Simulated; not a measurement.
# GeICl₂ radical: an energy map over bond length Cl1–Ge2 and bond length Ge2–Cl3

Aim: map the energy of Cl2GeI, SMILES [Cl][Ge]([Cl])[I], spin multiplicity 2 over two coordinates, and find its wells, ridges and stiffness.

Program: an electronic-structure code. Level of theory: UKS PBE0-D4/def2-SVP. These are calculated values, not measurements.

## (1) Starting geometry

SMILES `[Cl][Ge]([Cl])[I]`, 4 atoms, charge 0, spin multiplicity 2.

Atoms are counted from 1 here; the program's logs count them from 0.

Bond lengths: Cl1–Ge2 2.195 Å, Ge2–Cl3 2.195 Å, Ge2–I4 2.573 Å. Angles: Cl1–Ge2–Cl3 106.9°, Cl1–Ge2–I4 110.2°, Cl3–Ge2–I4 110.1°.

Geometry (Å):

```
Cl    0.46242    0.46162    1.99703
Ge   -0.39090   -0.41409    0.17452
Cl    1.21510   -1.55168   -0.79730
I    -1.23111    1.44386   -1.39454
```

## (2) Geometry optimisation

The input, input.yaml:

```yaml
crystal:
  periodic: [false, false, false]
  atoms:
    - { symbol: Cl, position_ang: [0.462417, 0.461619, 1.997026] }
    - { symbol: Ge, position_ang: [-0.390899, -0.414089, 0.17452] }
    - { symbol: Cl, position_ang: [1.215096, -1.551685, -0.7973] }
    - { symbol: I, position_ang: [-1.231114, 1.443856, -1.394545] }
magnetization:
  spin_polarized: true
  initial_magnetization: 1
basis:
  gaussian: { orbitals: def2-SVP }
hamiltonian:
  xc: pbe0
  dispersion: d4
output:
  forces: true
relax:
  f_tol: 0.003
  max_steps: 120
```

The run is started by

```bash
$ dft run input.yaml --threads 1 --pin off --max-ram 2560MiB --backend cpu --events-out ev --progress --plain --runs-dir out
```

The program printed:

```text
Warning: RAYON_NUM_THREADS=1 ignored (pool sized by the plan → 1); use --threads N
The last accepted step is kept in <dir> (removed where the run ends without a failure and the disk answers)
Engine: dft, aarch64-unknown-linux-gnu
Functional definition: PBE0
  parameter a = 0.25
  parameter kappa = 0.804
  parameter beta = 0.06672455060314922
  exchange = (1 - a)*pbe_x(kappa = kappa, mu = beta*pi^2/3) + a*exact_x
  correlation = pbe_c(beta = beta)
1049 factors; integrals over basis functions are off by at most 2.1e-4 eV
mean field evaluation 1: about -89636.1243 eV, gradient 1.4e1 eV
mean field evaluation 2: about -89634.8683 eV, gradient 2.2e1 eV
mean field evaluation 4: about -89637.1350 eV, gradient 5.0e-1 eV
mean field evaluation 8: about -89637.1517 eV, gradient 1.4e-2 eV
mean field evaluation 16: about -89637.1517 eV, gradient 6.0e-5 eV
mean field -89637.15173691 eV, -3294.1045680879 hartree, gradient 6.0e-5 eV, S^2 0.755248; 0 other end points of the search recorded, 0 dependent functions left out
the calculation of the forces begins
reference -89637.15175826 eV, -3294.1045688724 hartree; 46, 45 occupied and 48, 49 virtual orbitals, 1049 factors
relax step   1: F+E_penalty+E_count = -89637.31532316 eV  Δ(F+E_penalty+E_count) = +0.000e0 eV  max|allowed force component| = 3.566e-1 eV/Å  Δτ_max = 0.0000 Å  (29 SCF iters, accepted)
these checks for a lower state are left out or cut short: starts, cluster_reference, orbital_swaps, neighbouring_geometries, increment
1049 factors; integrals over basis functions are off by at most 2.0e-4 eV
mean field -89637.16725788 eV, -3294.1051384730 hartree, gradient 1.8e-5 eV, S^2 0.754524; 0 other end points of the search recorded, 0 dependent functions left out
the calculation of the forces begins
reference -89637.16727903 eV, -3294.1051392501 hartree; 46, 45 occupied and 48, 49 virtual orbitals, 1049 factors
relax step   2: F+E_penalty+E_count = -89637.33328082 eV  Δ(F+E_penalty+E_count) = -1.796e-2 eV  max|allowed force component| = 1.191e-1 eV/Å  Δτ_max = 0.0459 Å  (35 SCF iters, accepted)
these checks for a lower state are left out or cut short: starts, cluster_reference, orbital_swaps, neighbouring_geometries, increment
1049 factors; integrals over basis functions are off by at most 2.0e-4 eV
mean field -89637.16846302 eV, -3294.1051827609 hartree, gradient 2.5e-5 eV, S^2 0.754608; 0 other end points of the search recorded, 0 dependent functions left out
the calculation of the forces begins
reference -89637.16848419 eV, -3294.1051835388 hartree; 46, 45 occupied and 48, 49 virtual orbitals, 1049 factors
relax step   3: F+E_penalty+E_count = -89637.33425549 eV  Δ(F+E_penalty+E_count) = -9.747e-4 eV  max|allowed force component| = 7.935e-3 eV/Å  Δτ_max = 0.0090 Å  (34 SCF iters, accepted)
these checks for a lower state are left out or cut short: starts, cluster_reference, orbital_swaps, neighbouring_geometries, increment
1049 factors; integrals over basis functions are off by at most 2.0e-4 eV
mean field evaluation 32: about -89637.1549 eV, gradient 7.7e-2 eV
mean field -89637.16843611 eV, -3294.1051817721 hartree, gradient 2.6e-5 eV, S^2 0.754603; 0 other end points of the search recorded, 0 dependent functions left out
the calculation of the forces begins
reference -89637.16845728 eV, -3294.1051825499 hartree; 46, 45 occupied and 48, 49 virtual orbitals, 1049 factors
relax step   4: F+E_penalty+E_count = -89637.33426043 eV  Δ(F+E_penalty+E_count) = -4.940e-6 eV  max|allowed force component| = 4.163e-4 eV/Å  Δτ_max = 0.0006 Å  (24 SCF iters, accepted)
1049 factors; integrals over basis functions are off by at most 2.0e-4 eV
mean field -89637.16843611 eV, -3294.1051817721 hartree, gradient 2.6e-5 eV, S^2 0.754603; 1 other end points of the search recorded, 0 dependent functions left out
the calculation of the forces begins
reference -89637.16845728 eV, -3294.1051825499 hartree; 46, 45 occupied and 48, 49 virtual orbitals, 1049 factors
Total energy: -89637.33428160 eV, -3294.1112764813 hartree
Atom 0 at     0.455682     0.458628     1.967632 Å, force     0.000046     0.000254     0.000150 eV/Å
Atom 1 at    -0.389392    -0.412371     0.172684 Å, force    -0.000271    -0.000416     0.000227 eV/Å
Atom 2 at     1.199127    -1.529178    -0.788554 Å, force     0.000154    -0.000036    -0.000253 eV/Å
Atom 3 at    -1.209917     1.422621    -1.372061 Å, force     0.000071     0.000198    -0.000124 eV/Å
Dipole moment:    -0.238646    -0.051425    -0.027284 e Å
```

It took 37 s on 1 thread of Arm Neoverse V2, shared host; peak memory 0.36 GiB.

Relaxation path:

```csv
step,energy from step 1 (eV),largest force component (eV/Å)
1,0.0000,0.3566
2,-0.0180,0.1191
3,-0.0189,0.0079
4,-0.0189,0.0004
```

Bonds that changed most:

```csv
bond,before (Å),after (Å),change (Å)
Ge2–I4,2.573,2.535,-0.038
Ge2–Cl3,2.195,2.167,-0.028
Cl1–Ge2,2.195,2.167,-0.028
```

## (3) The grid

The axes are (1) bond length Cl1–Ge2: 9 values from 1.863 to 3.033 Å; (2) bond length Ge2–Cl3: 9 values from 1.907 to 2.708 Å.

Nothing else is relaxed (all other coordinates rigid). Energies count from the relaxed molecule at the same level. Points are written as (first, second).

Below, 3 of the grid's runs; all are launched alike.

## (4) Point (2.887 Å, 2.508 Å)

The input, input.yaml:

```yaml
crystal:
  periodic: [false, false, false]
  atoms:
    - { symbol: Cl, position_ang: [0.455682, 0.458628, 1.967632] }
    - { symbol: Ge, position_ang: [-0.670324, -0.701921, -0.42402] }
    - { symbol: Cl, position_ang: [1.168411, -1.994644, -1.536668] }
    - { symbol: I, position_ang: [-1.490849, 1.133071, -1.968766] }
magnetization:
  spin_polarized: true
  initial_magnetization: 1
basis:
  gaussian: { orbitals: def2-SVP }
hamiltonian:
  xc: pbe0
  dispersion: d4
output:
  forces: true
```

The run is started by

```bash
$ dft run input.yaml --threads 1 --pin off --max-ram 2560MiB --backend cpu --events-out ev --progress --plain --runs-dir out
```

The program printed:

```text
Warning: RAYON_NUM_THREADS=1 ignored (pool sized by the plan → 1); use --threads N
Engine: dft, aarch64-unknown-linux-gnu
Functional definition: PBE0
  parameter a = 0.25
  parameter kappa = 0.804
  parameter beta = 0.06672455060314922
  exchange = (1 - a)*pbe_x(kappa = kappa, mu = beta*pi^2/3) + a*exact_x
  correlation = pbe_c(beta = beta)
964 factors; integrals over basis functions are off by at most 3.1e-4 eV
mean field evaluation 1: about -89631.9858 eV, gradient 2.0e1 eV
mean field evaluation 2: about -89587.9140 eV, gradient 8.2e1 eV
mean field evaluation 4: about -89634.4032 eV, gradient 1.0e1 eV
mean field evaluation 8: about -89635.2271 eV, gradient 6.7e-1 eV
mean field evaluation 16: about -89635.2354 eV, gradient 7.2e-3 eV
mean field evaluation 32: about -89635.2354 eV, gradient 7.8e-5 eV
mean field -89635.23538207 eV, -3294.0341433465 hartree, gradient 1.6e-5 eV, S^2 0.773242; 4 other end points of the search recorded, 0 dependent functions left out
the calculation of the forces begins
reference -89635.23540436 eV, -3294.0341441656 hartree; 46, 45 occupied and 48, 49 virtual orbitals, 964 factors
Total energy: -89635.38387347 eV, -3294.0396003045 hartree
Atom 0 at     0.455682     0.458628     1.967632 Å, force    -0.769850    -0.758199    -1.543677 eV/Å
Atom 1 at    -0.670324    -0.701921    -0.424020 Å, force     2.501444    -0.294099     0.399797 eV/Å
Atom 2 at     1.168411    -1.994644    -1.536668 Å, force    -1.851461     1.292504     1.019239 eV/Å
Atom 3 at    -1.490849     1.133071    -1.968766 Å, force     0.119867    -0.240206     0.124642 eV/Å
Dipole moment:    -0.633695     0.056372    -0.306578 e Å
```

Wall time 13 s (1 thread of Arm Neoverse V2, shared host); peak memory 0.33 GiB.

On the map this point reads 45.0 kcal/mol.

## (5) The run at (2.887 Å, 2.308 Å)

input.yaml, as its differences from that of step 4:

```diff
@@ -5,3 +5,3 @@
     - { symbol: Ge, position_ang: [-0.670324, -0.701921, -0.42402] }
-    - { symbol: Cl, position_ang: [1.168411, -1.994644, -1.536668] }
+    - { symbol: Cl, position_ang: [1.021781, -1.891556, -1.44794] }
     - { symbol: I, position_ang: [-1.490849, 1.133071, -1.968766] }
```

The run is started by

```bash
$ dft run input.yaml --threads 1 --pin off --max-ram 2560MiB --backend cpu --events-out ev --progress --plain --runs-dir out
```

The program printed:

```text
Warning: RAYON_NUM_THREADS=1 ignored (pool sized by the plan → 1); use --threads N
Engine: dft, aarch64-unknown-linux-gnu
Functional definition: PBE0
  parameter a = 0.25
  parameter kappa = 0.804
  parameter beta = 0.06672455060314922
  exchange = (1 - a)*pbe_x(kappa = kappa, mu = beta*pi^2/3) + a*exact_x
  correlation = pbe_c(beta = beta)
964 factors; integrals over basis functions are off by at most 3.8e-4 eV
mean field evaluation 1: about -89632.8358 eV, gradient 1.9e1 eV
mean field evaluation 2: about -89597.1461 eV, gradient 7.3e1 eV
mean field evaluation 4: about -89635.1334 eV, gradient 8.0e0 eV
mean field evaluation 8: about -89635.6601 eV, gradient 3.3e-1 eV
mean field evaluation 16: about -89635.6626 eV, gradient 5.8e-3 eV
mean field evaluation 32: about -89635.6626 eV, gradient 4.5e-5 eV
mean field -89635.66263583 eV, -3294.0498446325 hartree, gradient 1.7e-6 eV, S^2 0.772392; 4 other end points of the search recorded, 0 dependent functions left out
the calculation of the forces begins
reference -89635.66265781 eV, -3294.0498454402 hartree; 46, 45 occupied and 48, 49 virtual orbitals, 964 factors
Total energy: -89635.81537442 eV, -3294.0554576722 hartree
Atom 0 at     0.455682     0.458628     1.967632 Å, force    -0.765169    -0.773096    -1.555083 eV/Å
Atom 1 at    -0.670324    -0.701921    -0.424020 Å, force     1.919504     0.065429     0.856721 eV/Å
Atom 2 at     1.021781    -1.891556    -1.447940 Å, force    -1.241783     0.875930     0.648898 eV/Å
Atom 3 at    -1.490849     1.133071    -1.968766 Å, force     0.087447    -0.168263     0.049464 eV/Å
Dipole moment:    -0.505689    -0.077498    -0.397434 e Å
```

Run time: 16 s. Hardware: 1 thread of Arm Neoverse V2, shared host; peak memory 0.33 GiB.

That is 35.0 kcal/mol from the zero.

## (6) The run at (2.156 Å, 2.207 Å)

The input, input.yaml:

```yaml
crystal:
  periodic: [false, false, false]
  atoms:
    - { symbol: Cl, position_ang: [0.455682, 0.458628, 1.967632] }
    - { symbol: Ge, position_ang: [-0.385215, -0.408065, 0.181556] }
    - { symbol: Cl, position_ang: [1.232843, -1.545641, -0.797557] }
    - { symbol: I, position_ang: [-1.20574, 1.426926, -1.36319] }
magnetization:
  spin_polarized: true
  initial_magnetization: 1
basis:
  gaussian: { orbitals: def2-SVP }
hamiltonian:
  xc: pbe0
  dispersion: d4
output:
  forces: true
```

The run is started by

```bash
$ dft run input.yaml --threads 1 --pin off --max-ram 2560MiB --backend cpu --events-out ev --progress --plain --runs-dir out
```

The program printed:

```text
Warning: RAYON_NUM_THREADS=1 ignored (pool sized by the plan → 1); use --threads N
Engine: dft, aarch64-unknown-linux-gnu
Functional definition: PBE0
  parameter a = 0.25
  parameter kappa = 0.804
  parameter beta = 0.06672455060314922
  exchange = (1 - a)*pbe_x(kappa = kappa, mu = beta*pi^2/3) + a*exact_x
  correlation = pbe_c(beta = beta)
963 factors; integrals over basis functions are off by at most 4.6e-4 eV
mean field evaluation 1: about -89636.1404 eV, gradient 1.4e1 eV
mean field evaluation 2: about -89635.0326 eV, gradient 2.1e1 eV
mean field evaluation 4: about -89637.1005 eV, gradient 4.8e-1 eV
mean field evaluation 8: about -89637.1570 eV, gradient 1.9e-2 eV
mean field evaluation 16: about -89637.1570 eV, gradient 1.0e-4 eV
mean field -89637.15699626 eV, -3294.1047613653 hartree, gradient 3.3e-5 eV, S^2 0.754730; 0 other end points of the search recorded, 0 dependent functions left out
the calculation of the forces begins
reference -89637.15701746 eV, -3294.1047621445 hartree; 46, 45 occupied and 48, 49 virtual orbitals, 963 factors
Total energy: -89637.32226535 eV, -3294.1108348923 hartree
Atom 0 at     0.455682     0.458628     1.967632 Å, force     0.057418     0.053933     0.116109 eV/Å
Atom 1 at    -0.385215    -0.408065     0.181556 Å, force     0.332221    -0.325621    -0.358783 eV/Å
Atom 2 at     1.232843    -1.545641    -0.797557 Å, force    -0.394962     0.281477     0.238879 eV/Å
Atom 3 at    -1.205740     1.426926    -1.363190 Å, force     0.005323    -0.009788     0.003795 eV/Å
Dipole moment:    -0.265312    -0.018176    -0.001456 e Å
```

It took 7.4 s on 1 thread of Arm Neoverse V2, shared host; peak memory 0.33 GiB.

Energy on the map's scale: 0.28 kcal/mol.

## (7) All points together

79 points were computed, and 2 have no value (skipped by design, atoms too close, or no result). Energies in kcal/mol, from the relaxed molecule at the same level:

```csv
"bond length Ge2–Cl3 (Å) ↓, bond length Cl1–Ge2 (Å) →",1.863,2.010,2.156,2.302,2.448,2.595,2.741,2.887,3.033
2.708,47.3,27.7,23.0,26.0,32.9,41.2,49.4,56.6,62.3
2.608,42.0,22.3,17.6,20.6,27.4,35.6,43.7,50.8,56.4
2.508,36.7,16.9,12.1,15.1,21.8,29.9,37.9,45.0,50.6
2.408,31.9,11.9,7.0,9.9,16.5,24.6,32.5,39.5,45.2
2.308,28.0,7.9,2.8,5.5,12.1,20.1,28.0,35.0,40.7
2.207,26.0,5.6,0.3,–,9.3,17.3,25.2,32.2,38.0
2.107,27.0,6.2,0.7,3.1,9.5,17.3,25.2,32.3,38.2
2.007,32.7,11.5,5.7,7.9,14.1,–,29.7,36.8,42.9
1.907,45.5,23.8,17.7,19.6,25.6,33.2,41.0,48.3,54.4
```

On the same grid, ⟨S²⟩ (ħ²):

```csv
"bond length Ge2–Cl3 (Å) ↓, bond length Cl1–Ge2 (Å) →",1.863,2.010,2.156,2.302,2.448,2.595,2.741,2.887,3.033
2.708,0.761,0.762,0.763,0.764,0.765,0.767,0.771,0.777,0.779
2.608,0.758,0.759,0.760,0.760,0.762,0.764,0.769,0.774,0.776
2.508,0.756,0.757,0.757,0.758,0.759,0.762,0.767,0.773,0.775
2.408,0.755,0.755,0.756,0.757,0.758,0.761,0.766,0.773,0.775
2.308,0.754,0.755,0.755,0.756,0.757,0.760,0.766,0.772,0.776
2.207,0.754,0.754,0.755,–,0.757,0.760,0.765,0.772,0.776
2.107,0.753,0.754,0.754,0.755,0.756,0.759,0.764,0.772,0.777
2.007,0.753,0.753,0.754,0.755,0.756,–,0.764,0.771,0.777
1.907,0.753,0.753,0.754,0.754,0.756,0.758,0.763,0.770,0.776
```

The largest force on an atom (eV/Å) at each point:

```csv
"bond length Ge2–Cl3 (Å) ↓, bond length Cl1–Ge2 (Å) →",1.863,2.010,2.156,2.302,2.448,2.595,2.741,2.887,3.033
2.708,9.9,4.4,2.3,2.4,2.7,2.8,2.7,2.5,2.5
2.608,9.9,4.4,2.4,2.4,2.8,2.9,2.8,2.6,2.6
2.508,9.9,4.4,2.3,2.4,2.7,2.8,2.7,2.6,2.5
2.408,9.8,4.2,2.1,2.2,2.6,2.7,2.6,2.4,2.2
2.308,9.6,3.9,1.5,1.8,2.3,2.4,2.3,2.1,1.8
2.207,9.3,3.4,0.6,–,2.2,2.4,2.3,1.9,1.6
2.107,9.4,3.4,1.0,1.9,2.6,2.7,2.7,2.4,2.2
2.007,9.6,4.0,3.5,4.0,4.4,–,4.5,4.3,4.2
1.907,9.8,7.4,7.2,7.4,7.8,7.9,7.8,7.7,7.6
```

## (8) What came out

| quantity | value |
| --- | --- |
| lowest point | (2.156 Å, 2.207 Å), 0.28 kcal/mol |
| highest computed point (blank points may lie higher) | (3.033 Å, 2.708 Å), 62.0 kcal/mol above the lowest |
| ⟨S²⟩ (ħ²) | 0.753 at (1.863 Å, 1.907 Å) to 0.779 at (3.033 Å, 2.708 Å); 0.755 at the lowest point |
| largest force on an atom (eV/Å) | 0.6 at (2.156 Å, 2.207 Å) to 9.9 at (1.863 Å, 2.608 Å); 0.6 at the lowest point |
| time for the whole task | 14 min on 1 thread, shared host |

In words: The lowest computed point is at (2.156 Å, 2.207 Å), 0.28 kcal/mol from the relaxed molecule at the same level. It is the only kind of minimum in the scanned range. The highest computed point, (3.033 Å, 2.708 Å), lies 62.0 kcal/mol above the lowest. Round the minimum the two coordinates are nearly uncoupled.
